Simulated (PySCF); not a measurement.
**GeH₉NSi₂: core binding energies at several levels of theory**

Aim: compute the core binding energies of GeH₉NSi₂ (`[SiH3][N]([SiH3])[GeH3]`) at several levels, and see how far they spread and what each costs.

Programs: PySCF 2.14.0, with density-fitted response routines of our own. Each step states its level of theory. These are calculated values for one molecule in the gas phase, unless marked as measured. Atoms count from 0, in the outputs and in this text.

### 1 The starting structure

13 atoms, charge 0, multiplicity 1; geometry from: GFN2-xTB. The atoms were then displaced at random by about 0.01 Å, so the start is not that level's minimum.

Bonds of the start (Å): Si0–N1 1.73, N1–Si2 1.75, N1–Ge3 1.86, Si0–H4 1.49, Si0–H5 1.47, Si0–H6 1.46, Si2–H7 1.44, Si2–H8 1.44, Si2–H9 1.48, Ge3–H10 1.52, Ge3–H11 1.50, Ge3–H12 1.45.

### 2 Relaxing the molecule at PBE0-D3(BJ)/def2-SVP

The job: settings as JSON, then the geometry in Å.

```
{"job": {"xc": "PBE0", "basis": "def2-SVP", "d3": "d3bj", "grid": 1, "shake": 0.01, "kind": "geom"}, "charge": 0, "multiplicity": 1}
Si     0.129950     1.676430     0.540990
N     -0.034930     0.086070    -0.108920
Si    -1.593350    -0.682180    -0.344510
Ge     1.474880    -0.991260     0.012550
H     -0.960770     2.485960    -0.081550
H     -0.017010     1.706580     1.999140
H      1.444140     2.195380     0.154540
H     -2.463700     0.343640    -0.866510
H     -1.366750    -1.761340    -1.276750
H     -2.087800    -1.231230     0.937550
H      1.553210    -1.589890     1.402690
H      1.298570    -2.098260    -0.977070
H      2.629380    -0.156790    -0.281080
```

The run is started by

```bash
> OMP_NUM_THREADS=1 python probes_run.py task.json out
```

One launch serves the whole session: the jobs run in the order shown.

The log of the run:

```text
step   0  E = -2715.11319057  max force = 0.026748
step   1  E = -2715.12088146  max force = 0.009253
step   2  E = -2715.12175090  max force = 0.002732
step   3  E = -2715.12178406  max force = 0.000892
step   4  E = -2715.12180074  max force = 0.000303
step   5  E = -2715.12180487  max force = 0.000281
optimisation converged
```

Wall time 37 s (1 thread of Arm Neoverse V2, shared host); peak memory 0.51 GiB.

Along the way:

| step | energy from step 0 (eV) | largest force component (eV/Å) |
| --- | --- | --- |
| 0 | 0.0000 | 1.3754 |
| 1 | -0.2093 | 0.4758 |
| 2 | -0.2329 | 0.1405 |
| 3 | -0.2338 | 0.0459 |
| 4 | -0.2343 | 0.0156 |
| 5 | -0.2344 | 0.0144 |

Close pairs (by a distance rule), those that changed most:

| bond | before (Å) | after (Å) | change (Å) |
| --- | --- | --- | --- |
| Ge3–H12 | 1.454 | 1.538 | +0.083 |
| Si2–H7 | 1.443 | 1.494 | +0.051 |
| Si2–H8 | 1.444 | 1.495 | +0.051 |
| Ge3–H11 | 1.495 | 1.538 | +0.042 |
| Si0–H5 | 1.466 | 1.499 | +0.033 |
| Si0–H6 | 1.465 | 1.495 | +0.030 |
| Ge3–H10 | 1.516 | 1.543 | +0.027 |
| Si0–N1 | 1.726 | 1.751 | +0.025 |

The end geometry stands in the next job.

| at the end point | value |
| --- | --- |
| point group (found at 0.08 Å tolerance) | Cs |
| rotational constants (GHz, main isotopes) | 3.013, 1.798, 1.174 |
| dipole moment (D) | 0.72 |

### 3 Core holes by ΔSCF: SCAN, X2C

The job: settings as JSON, then the geometry in Å.

```
{"job": {"kind": "xps"}, "charge": 0, "multiplicity": 1}
Si    -0.114034     1.619630     0.574579
N     -0.237095    -0.029863    -0.000228
Si    -1.793272    -0.753564    -0.348947
Ge     1.272002    -1.116735     0.052067
H     -1.211791     2.429632    -0.034270
H     -0.228406     1.730900     2.064659
H      1.215331     2.177958     0.179977
H     -2.708958     0.294601    -0.891757
H     -1.610594    -1.845171    -1.353539
H     -2.444308    -1.354162     0.859925
H      1.440351    -1.751973     1.447722
H      1.081939    -2.219087    -1.002976
H      2.489106    -0.232622    -0.266693
```

With the program's defaults for keys left out, this is: delta-SCF UKS SCAN, pcX-2 on the ionised atom, pcseg-1 elsewhere, spin-free X2C.

The log of the run:

```text
ground state, core basis on atom 0 (Si), 164 functions
  cycle   1  E = -2734.25202666  |g| = 5.09e-01
  cycle   2  E = -2734.06971467  |g| = 9.89e-01
  cycle   3  E = -2734.30482208  |g| = 1.11e-01
  cycle   4  E = -2734.30829439  |g| = 2.69e-02
  cycle   5  E = -2734.30850523  |g| = 4.16e-03
  cycle   6  E = -2734.30851435  |g| = 1.62e-03
  cycle   7  E = -2734.30851508  |g| = 3.28e-04
  E(ground) = -2734.46431625 Eh
hole in Si 1s of atom 0
  cycle   1  E = -2665.37230510  |g| = 4.35e+00
  cycle   2  E = -2665.45170674  |g| = 2.14e+00
  cycle   3  E = -2666.10988912  |g| = 7.22e-01
  cycle   4  E = -2666.38229489  |g| = 3.02e-01
  cycle   5  E = -2666.41358888  |g| = 1.80e-01
  cycle   6  E = -2666.42944427  |g| = 3.32e-02
  cycle   7  E = -2666.42990494  |g| = 8.37e-03
  cycle   8  E = -2666.42995041  |g| = 2.26e-03
  cycle   9  E = -2666.42995586  |g| = 4.47e-04
  E(ion) = -2666.59370615 Eh   <S^2> = 0.7522   hole on atom = 1.000   binding energy = 1846.853 eV
hole in Si 2p of atom 0
  cycle   1  E = -2730.03268876  |g| = 1.23e+00
  cycle   2  E = -2729.91959234  |g| = 1.08e+00
  cycle   3  E = -2730.32030639  |g| = 2.49e-01
  cycle   4  E = -2730.34786196  |g| = 1.40e-01
  cycle   5  E = -2730.35549960  |g| = 6.34e-02
  cycle   6  E = -2730.35761998  |g| = 6.81e-03
  cycle   7  E = -2730.35764375  |g| = 2.23e-03
  cycle   8  E = -2730.35764392  |g| = 3.46e-04
  E(ion) = -2730.52439831 Eh   <S^2> = 0.7517   hole on atom = 1.003   binding energy = 107.211 eV
  2p3/2 = 106.983 eV   2p1/2 = 107.607 eV
ground state, core basis on atom 1 (N), 153 functions
  cycle   1  E = -2734.22937501  |g| = 7.47e-02
  cycle   2  E = -2734.22939123  |g| = 2.00e-02
  cycle   3  E = -2734.22927875  |g| = 3.07e-02
  cycle   4  E = -2734.22951746  |g| = 6.53e-03
  cycle   5  E = -2734.22952555  |g| = 5.28e-04
  cycle   6  E = -2734.22952762  |g| = 8.01e-05
  E(ground) = -2734.42431356 Eh
hole in N 1s of atom 1
  cycle   1  E = -2718.65158107  |g| = 1.88e+00
  cycle   2  E = -2717.60814446  |g| = 2.28e+00
  cycle   3  E = -2719.30788885  |g| = 4.60e-01
  cycle   4  E = -2719.38340338  |g| = 1.42e-01
  cycle   5  E = -2719.39312557  |g| = 1.73e-02
  cycle   6  E = -2719.39332330  |g| = 6.87e-03
  cycle   7  E = -2719.39335039  |g| = 1.52e-03
  cycle   8  E = -2719.39335546  |g| = 6.34e-04
  cycle   9  E = -2719.39335572  |g| = 1.48e-04
  E(ion) = -2719.58746325 Eh   <S^2> = 0.7686   hole on atom = 1.000   binding energy = 403.731 eV
```

It took 15 s on 1 thread of Arm Neoverse V2, shared host; peak memory 0.5 GiB.

The holes in one table. −ε is the ground-state orbital energy:

| hole | stands for | environment | ΔSCF (eV; 2p as the shell's mean) | −ε (eV) | ⟨S²⟩ |
| --- | --- | --- | --- | --- | --- |
| Si1s on Si0 | Si0, Si2 | silicon bonded to N, 3 H | 1846.85 | 1793.6 | 0.752 |
| Si2p on Si0 | Si0, Si2 | silicon bonded to N, 3 H | 107.19 | 96.4 | 0.752 |
| N1s on N1 | N1 | nitrogen bonded to Ge, 2 Si | 403.73 | 385.7 | 0.769 |

Each hole run stands for the others of its class of like atoms.

With the spin-orbit splitting: Si0 2p3/2 106.98, 2p1/2 107.61 eV. The table gives each 2p level as the mean over the whole 2p shell (two parts 2p3/2, one part 2p1/2), which differs a little from the single hole in the log.

### 4 X-ray photoelectron lines: B3LYP, X2C

Same as in step 3 but for these lines:

```diff
@@ -1,2 +1,2 @@
-{"job": {"kind": "xps"}, "charge": 0, "multiplicity": 1}
+{"job": {"kind": "xps", "xc": "B3LYP"}, "charge": 0, "multiplicity": 1}
 Si    -0.114034     1.619630     0.574579
```

Method: delta-SCF UKS B3LYP, pcX-2 on the ionised atom, pcseg-1 elsewhere, spin-free X2C.

The log of the run:

```text
ground state, core basis on atom 0 (Si), 164 functions
  cycle   1  E = -2734.40398570  |g| = 4.57e-01
  cycle   2  E = -2734.29857164  |g| = 8.06e-01
  cycle   3  E = -2734.44708002  |g| = 7.80e-02
  cycle   4  E = -2734.44867474  |g| = 1.60e-02
  cycle   5  E = -2734.44875048  |g| = 2.21e-03
  cycle   6  E = -2734.44875400  |g| = 6.56e-04
  cycle   7  E = -2734.44875226  |g| = 7.53e-05
  E(ground) = -2734.45238516 Eh
hole in Si 1s of atom 0
  cycle   1  E = -2665.55062137  |g| = 4.39e+00
  cycle   2  E = -2665.88683798  |g| = 2.00e+00
  cycle   3  E = -2666.44889977  |g| = 5.86e-01
  cycle   4  E = -2666.58721177  |g| = 2.84e-01
  cycle   5  E = -2666.61878221  |g| = 1.30e-01
  cycle   6  E = -2666.62698922  |g| = 1.07e-02
  cycle   7  E = -2666.62704106  |g| = 2.92e-03
  cycle   8  E = -2666.62704830  |g| = 3.88e-04
  E(ion) = -2666.63067773 Eh   <S^2> = 0.7517   hole on atom = 1.000   binding energy = 1845.523 eV
hole in Si 2p of atom 0
  cycle   1  E = -2730.18078956  |g| = 1.23e+00
  cycle   2  E = -2730.19366538  |g| = 9.75e-01
  cycle   3  E = -2730.49184340  |g| = 1.78e-01
  cycle   4  E = -2730.50387882  |g| = 1.10e-01
  cycle   5  E = -2730.50863083  |g| = 4.06e-02
  cycle   6  E = -2730.50945852  |g| = 3.20e-03
  cycle   7  E = -2730.50946179  |g| = 5.36e-04
  cycle   8  E = -2730.50946447  |g| = 2.03e-04
  E(ion) = -2730.51311989 Eh   <S^2> = 0.7520   hole on atom = 1.002   binding energy = 107.193 eV
  2p3/2 = 106.969 eV   2p1/2 = 107.588 eV
ground state, core basis on atom 1 (N), 153 functions
  cycle   1  E = -2734.39457171  |g| = 5.90e-02
  cycle   2  E = -2734.39408703  |g| = 5.66e-02
  cycle   3  E = -2734.39460912  |g| = 3.15e-02
  cycle   4  E = -2734.39481617  |g| = 2.60e-03
  cycle   5  E = -2734.39481502  |g| = 2.49e-04
  E(ground) = -2734.39815762 Eh
hole in N 1s of atom 1
  cycle   1  E = -2718.83273529  |g| = 1.89e+00
  cycle   2  E = -2717.98736449  |g| = 2.22e+00
  cycle   3  E = -2719.51771187  |g| = 3.53e-01
  cycle   4  E = -2719.56207206  |g| = 9.17e-02
  cycle   5  E = -2719.56568684  |g| = 6.34e-03
  cycle   6  E = -2719.56571066  |g| = 2.24e-03
  cycle   7  E = -2719.56571394  |g| = 6.13e-04
  cycle   8  E = -2719.56571524  |g| = 1.54e-04
  E(ion) = -2719.56903813 Eh   <S^2> = 0.7601   hole on atom = 1.000   binding energy = 403.521 eV
```

Run time: 22 s. Hardware: 1 thread of Arm Neoverse V2, shared host; peak memory 0.64 GiB.

The holes in one table. −ε is the ground-state orbital energy:

| hole | stands for | environment | ΔSCF (eV; 2p as the shell's mean) | −ε (eV) | ⟨S²⟩ |
| --- | --- | --- | --- | --- | --- |
| Si1s on Si0 | Si0, Si2 | silicon bonded to N, 3 H | 1845.52 | 1803.2 | 0.752 |
| Si2p on Si0 | Si0, Si2 | silicon bonded to N, 3 H | 107.18 | 99.0 | 0.752 |
| N1s on N1 | N1 | nitrogen bonded to Ge, 2 Si | 403.52 | 389.3 | 0.760 |

Each hole run stands for the others of its class of like atoms.

With the spin-orbit splitting: Si0 2p3/2 106.97, 2p1/2 107.59 eV. The table gives each 2p level as the mean over the whole 2p shell (two parts 2p3/2, one part 2p1/2), which differs a little from the single hole in the log.

### 5 Core-electron binding energies: PBE0, X2C

Same as in step 4 but for these lines:

```diff
@@ -1,2 +1,2 @@
-{"job": {"kind": "xps", "xc": "B3LYP"}, "charge": 0, "multiplicity": 1}
+{"job": {"kind": "xps", "xc": "PBE0"}, "charge": 0, "multiplicity": 1}
 Si    -0.114034     1.619630     0.574579
```

Level: delta-SCF UKS PBE0, pcX-2 on the ionised atom, pcseg-1 elsewhere, spin-free X2C.

The log of the run:

```text
ground state, core basis on atom 0 (Si), 164 functions
  cycle   1  E = -2733.72830280  |g| = 3.87e-01
  cycle   2  E = -2733.67157328  |g| = 6.21e-01
  cycle   3  E = -2733.75971626  |g| = 6.03e-02
  cycle   4  E = -2733.76062253  |g| = 1.31e-02
  cycle   5  E = -2733.76067181  |g| = 1.69e-03
  cycle   6  E = -2733.76067285  |g| = 4.55e-04
  E(ground) = -2733.76360972 Eh
hole in Si 1s of atom 0
  cycle   1  E = -2664.89446200  |g| = 4.38e+00
  cycle   2  E = -2665.35474612  |g| = 1.86e+00
  cycle   3  E = -2665.84097572  |g| = 5.05e-01
  cycle   4  E = -2665.94403598  |g| = 2.32e-01
  cycle   5  E = -2665.96594400  |g| = 9.98e-02
  cycle   6  E = -2665.97077851  |g| = 8.23e-03
  cycle   7  E = -2665.97080960  |g| = 2.05e-03
  cycle   8  E = -2665.97081302  |g| = 3.28e-04
  E(ion) = -2665.97375099 Eh   <S^2> = 0.7518   hole on atom = 1.000   binding energy = 1844.656 eV
hole in Si 2p of atom 0
  cycle   1  E = -2729.50634609  |g| = 1.22e+00
  cycle   2  E = -2729.57161571  |g| = 8.94e-01
  cycle   3  E = -2729.82082331  |g| = 1.55e-01
  cycle   4  E = -2729.83051431  |g| = 8.86e-02
  cycle   5  E = -2729.83361551  |g| = 3.48e-02
  cycle   6  E = -2729.83421496  |g| = 2.60e-03
  cycle   7  E = -2729.83421915  |g| = 5.60e-04
  cycle   8  E = -2729.83421943  |g| = 2.05e-04
  E(ion) = -2729.83717722 Eh   <S^2> = 0.7525   hole on atom = 1.002   binding energy = 106.844 eV
  2p3/2 = 106.620 eV   2p1/2 = 107.237 eV
ground state, core basis on atom 1 (N), 153 functions
  cycle   1  E = -2733.70737633  |g| = 7.60e-02
  cycle   2  E = -2733.70705226  |g| = 4.74e-02
  cycle   3  E = -2733.70715342  |g| = 4.37e-02
  cycle   4  E = -2733.70756270  |g| = 1.64e-03
  cycle   5  E = -2733.70756739  |g| = 1.43e-04
  E(ground) = -2733.71026519 Eh
hole in N 1s of atom 1
  cycle   1  E = -2718.15528339  |g| = 1.89e+00
  cycle   2  E = -2717.46146891  |g| = 2.10e+00
  cycle   3  E = -2718.84734088  |g| = 3.36e-01
  cycle   4  E = -2718.88854349  |g| = 8.19e-02
  cycle   5  E = -2718.89142129  |g| = 5.11e-03
  cycle   6  E = -2718.89144084  |g| = 2.17e-03
  cycle   7  E = -2718.89144333  |g| = 6.97e-04
  cycle   8  E = -2718.89144643  |g| = 1.72e-04
  E(ion) = -2718.89411512 Eh   <S^2> = 0.7627   hole on atom = 1.000   binding energy = 403.168 eV
```

Run time: 21 s. Hardware: 1 thread of Arm Neoverse V2, shared host; peak memory 0.66 GiB.

Binding energies by hole, beside the orbital energy of the ground state; the difference holds orbital relaxation and, for a density functional, its self-interaction error:

| hole | stands for | environment | ΔSCF (eV; 2p as the shell's mean) | −ε (eV) | ⟨S²⟩ |
| --- | --- | --- | --- | --- | --- |
| Si1s on Si0 | Si0, Si2 | silicon bonded to N, 3 H | 1844.66 | 1806.9 | 0.752 |
| Si2p on Si0 | Si0, Si2 | silicon bonded to N, 3 H | 106.83 | 99.8 | 0.753 |
| N1s on N1 | N1 | nitrogen bonded to Ge, 2 Si | 403.17 | 391.3 | 0.763 |

Each hole run stands for the others of its class of like atoms.

With the spin-orbit splitting: Si0 2p3/2 106.62, 2p1/2 107.24 eV. The table gives each 2p level as the mean over the whole 2p shell (two parts 2p3/2, one part 2p1/2), which differs a little from the single hole in the log.

### 6 Core-electron binding energies: PBE, X2C

Same as in step 5 but for these lines:

```diff
@@ -1,2 +1,2 @@
-{"job": {"kind": "xps", "xc": "PBE0"}, "charge": 0, "multiplicity": 1}
+{"job": {"kind": "xps", "xc": "PBE"}, "charge": 0, "multiplicity": 1}
 Si    -0.114034     1.619630     0.574579
```

With the program's defaults for keys left out, this is: delta-SCF UKS PBE, pcX-2 on the ionised atom, pcseg-1 elsewhere, spin-free X2C.

The log of the run:

```text
ground state, core basis on atom 0 (Si), 164 functions
  cycle   1  E = -2733.59283210  |g| = 5.01e-01
  cycle   2  E = -2733.33623067  |g| = 1.13e+00
  cycle   3  E = -2733.64475216  |g| = 1.28e-01
  cycle   4  E = -2733.64917291  |g| = 2.66e-02
  cycle   5  E = -2733.64939822  |g| = 6.36e-03
  cycle   6  E = -2733.64941408  |g| = 1.66e-03
  cycle   7  E = -2733.64941267  |g| = 2.42e-04
  E(ground) = -2733.65346675 Eh
hole in Si 1s of atom 0
  cycle   1  E = -2664.81559300  |g| = 4.42e+00
  cycle   2  E = -2664.17444328  |g| = 2.53e+00
  cycle   3  E = -2665.17626074  |g| = 1.02e+00
  cycle   4  E = -2665.84371375  |g| = 3.05e-01
  cycle   5  E = -2665.89807655  |g| = 9.09e-02
  cycle   6  E = -2665.90012841  |g| = 6.95e-02
  cycle   7  E = -2665.90214856  |g| = 1.72e-02
  cycle   8  E = -2665.90230850  |g| = 2.53e-03
  cycle   9  E = -2665.90231248  |g| = 5.27e-04
  cycle  10  E = -2665.90231038  |g| = 9.02e-05
  E(ion) = -2665.90637865 Eh   <S^2> = 0.7514   hole on atom = 1.000   binding energy = 1843.492 eV
hole in Si 2p of atom 0
  cycle   1  E = -2729.40317516  |g| = 1.23e+00
  cycle   2  E = -2729.03967245  |g| = 1.31e+00
  cycle   3  E = -2729.67224984  |g| = 3.09e-01
  cycle   4  E = -2729.71594726  |g| = 1.99e-01
  cycle   5  E = -2729.72942602  |g| = 1.04e-01
  cycle   6  E = -2729.73496400  |g| = 1.05e-02
  cycle   7  E = -2729.73503685  |g| = 1.47e-03
  cycle   8  E = -2729.73503538  |g| = 5.19e-04
  cycle   9  E = -2729.73503749  |g| = 9.76e-05
  E(ion) = -2729.73912709 Eh   <S^2> = 0.7516   hole on atom = 1.002   binding energy = 106.515 eV
  2p3/2 = 106.283 eV   2p1/2 = 106.907 eV
ground state, core basis on atom 1 (N), 153 functions
  cycle   1  E = -2733.59485816  |g| = 9.60e-02
  cycle   2  E = -2733.59341174  |g| = 8.79e-02
  cycle   3  E = -2733.59378686  |g| = 8.06e-02
  cycle   4  E = -2733.59520368  |g| = 6.05e-03
  cycle   5  E = -2733.59521922  |g| = 6.90e-04
  cycle   6  E = -2733.59521989  |g| = 1.39e-04
  E(ground) = -2733.59893807 Eh
hole in N 1s of atom 1
  cycle   1  E = -2718.05327995  |g| = 1.90e+00
  cycle   2  E = -2716.57567981  |g| = 2.55e+00
  cycle   3  E = -2718.68900078  |g| = 4.83e-01
  cycle   4  E = -2718.76991055  |g| = 2.00e-01
  cycle   5  E = -2718.78976613  |g| = 1.95e-02
  cycle   6  E = -2718.79004378  |g| = 5.16e-03
  cycle   7  E = -2718.79006049  |g| = 8.50e-04
  cycle   8  E = -2718.79006190  |g| = 2.45e-04
  E(ion) = -2718.79373809 Eh   <S^2> = 0.7602   hole on atom = 1.000   binding energy = 402.870 eV
```

Wall time 10 s (1 thread of Arm Neoverse V2, shared host); peak memory 0.5 GiB.

The holes in one table. −ε is the ground-state orbital energy:

| hole | stands for | environment | ΔSCF (eV; 2p as the shell's mean) | −ε (eV) | ⟨S²⟩ |
| --- | --- | --- | --- | --- | --- |
| Si1s on Si0 | Si0, Si2 | silicon bonded to N, 3 H | 1843.49 | 1783.7 | 0.751 |
| Si2p on Si0 | Si0, Si2 | silicon bonded to N, 3 H | 106.49 | 94.3 | 0.752 |
| N1s on N1 | N1 | nitrogen bonded to Ge, 2 Si | 402.87 | 380.5 | 0.760 |

Each hole run stands for the others of its class of like atoms.

With the spin-orbit splitting: Si0 2p3/2 106.28, 2p1/2 106.91 eV. The table gives each 2p level as the mean over the whole 2p shell (two parts 2p3/2, one part 2p1/2), which differs a little from the single hole in the log.

### 7 X-ray photoelectron lines: HF, X2C

Same as in step 6 but for these lines:

```diff
@@ -1,2 +1,2 @@
-{"job": {"kind": "xps", "xc": "PBE"}, "charge": 0, "multiplicity": 1}
+{"job": {"kind": "xps", "xc": "HF"}, "charge": 0, "multiplicity": 1}
 Si    -0.114034     1.619630     0.574579
```

With the program's defaults for keys left out, this is: delta-SCF UKS HF, pcX-2 on the ionised atom, pcseg-1 elsewhere, spin-free X2C.

The log of the run:

```text
ground state, core basis on atom 0 (Si), 164 functions
  cycle   1  E = -2731.01504298  |g| = 3.57e-01
  cycle   2  E = -2731.06473813  |g| = 1.22e-01
  cycle   3  E = -2731.06922425  |g| = 6.79e-02
  cycle   4  E = -2731.07042465  |g| = 8.69e-03
  cycle   5  E = -2731.07045254  |g| = 1.78e-03
  cycle   6  E = -2731.07045435  |g| = 4.83e-04
  E(ground) = -2731.07045435 Eh
hole in Si 1s of atom 0
  cycle   1  E = -2662.11688129  |g| = 4.32e+00
  cycle   2  E = -2663.06271532  |g| = 1.00e+00
  cycle   3  E = -2663.16084633  |g| = 9.10e-02
  cycle   4  E = -2663.16318023  |g| = 2.80e-02
  cycle   5  E = -2663.16354282  |g| = 8.52e-03
  cycle   6  E = -2663.16359314  |g| = 3.32e-03
  cycle   7  E = -2663.16361051  |g| = 1.63e-03
  cycle   8  E = -2663.16361801  |g| = 6.19e-04
  cycle   9  E = -2663.16361918  |g| = 2.03e-04
  E(ion) = -2663.16361918 Eh   <S^2> = 0.7545   hole on atom = 1.000   binding energy = 1847.839 eV
hole in Si 2p of atom 0
  cycle   1  E = -2726.83151999  |g| = 1.20e+00
  cycle   2  E = -2727.11903076  |g| = 3.95e-01
  cycle   3  E = -2727.14869089  |g| = 3.33e-02
  cycle   4  E = -2727.14923982  |g| = 1.48e-02
  cycle   5  E = -2727.14939936  |g| = 7.21e-03
  cycle   6  E = -2727.14946117  |g| = 3.88e-03
  cycle   7  E = -2727.14949534  |g| = 1.55e-03
  cycle   8  E = -2727.14950200  |g| = 4.45e-04
  E(ion) = -2727.14950200 Eh   <S^2> = 0.7597   hole on atom = 1.002   binding energy = 106.695 eV
  2p3/2 = 106.504 eV   2p1/2 = 107.099 eV
ground state, core basis on atom 1 (N), 153 functions
  cycle   1  E = -2731.01782412  |g| = 3.55e-02
  cycle   2  E = -2731.01798259  |g| = 1.04e-02
  cycle   3  E = -2731.01800144  |g| = 5.95e-03
  cycle   4  E = -2731.01800903  |g| = 5.14e-04
  cycle   5  E = -2731.01800922  |g| = 1.42e-04
  E(ground) = -2731.01800922 Eh
hole in N 1s of atom 1
  cycle   1  E = -2715.47172931  |g| = 1.86e+00
  cycle   2  E = -2715.83353772  |g| = 1.14e+00
  cycle   3  E = -2716.19878521  |g| = 1.22e-01
  cycle   4  E = -2716.20405344  |g| = 2.15e-02
  cycle   5  E = -2716.20461128  |g| = 1.11e-02
  cycle   6  E = -2716.20483396  |g| = 3.35e-03
  cycle   7  E = -2716.20485205  |g| = 6.06e-04
  cycle   8  E = -2716.20485268  |g| = 2.14e-04
  E(ion) = -2716.20485268 Eh   <S^2> = 0.7801   hole on atom = 1.000   binding energy = 403.087 eV
```

Wall time 14 s (1 thread of Arm Neoverse V2, shared host); peak memory 0.54 GiB.

The holes in one table. −ε is the ground-state orbital energy:

| hole | stands for | environment | ΔSCF (eV; 2p as the shell's mean) | −ε (eV) | ⟨S²⟩ |
| --- | --- | --- | --- | --- | --- |
| Si1s on Si0 | Si0, Si2 | silicon bonded to N, 3 H | 1847.84 | 1876.3 | 0.755 |
| Si2p on Si0 | Si0, Si2 | silicon bonded to N, 3 H | 106.70 | 115.4 | 0.760 |
| N1s on N1 | N1 | nitrogen bonded to Ge, 2 Si | 403.09 | 423.0 | 0.780 |

Each hole run stands for the others of its class of like atoms.

With the spin-orbit splitting: Si0 2p3/2 106.50, 2p1/2 107.10 eV. The table gives each 2p level as the mean over the whole 2p shell (two parts 2p3/2, one part 2p1/2), which differs a little from the single hole in the log.

(Part 1 of 2 ends here.)
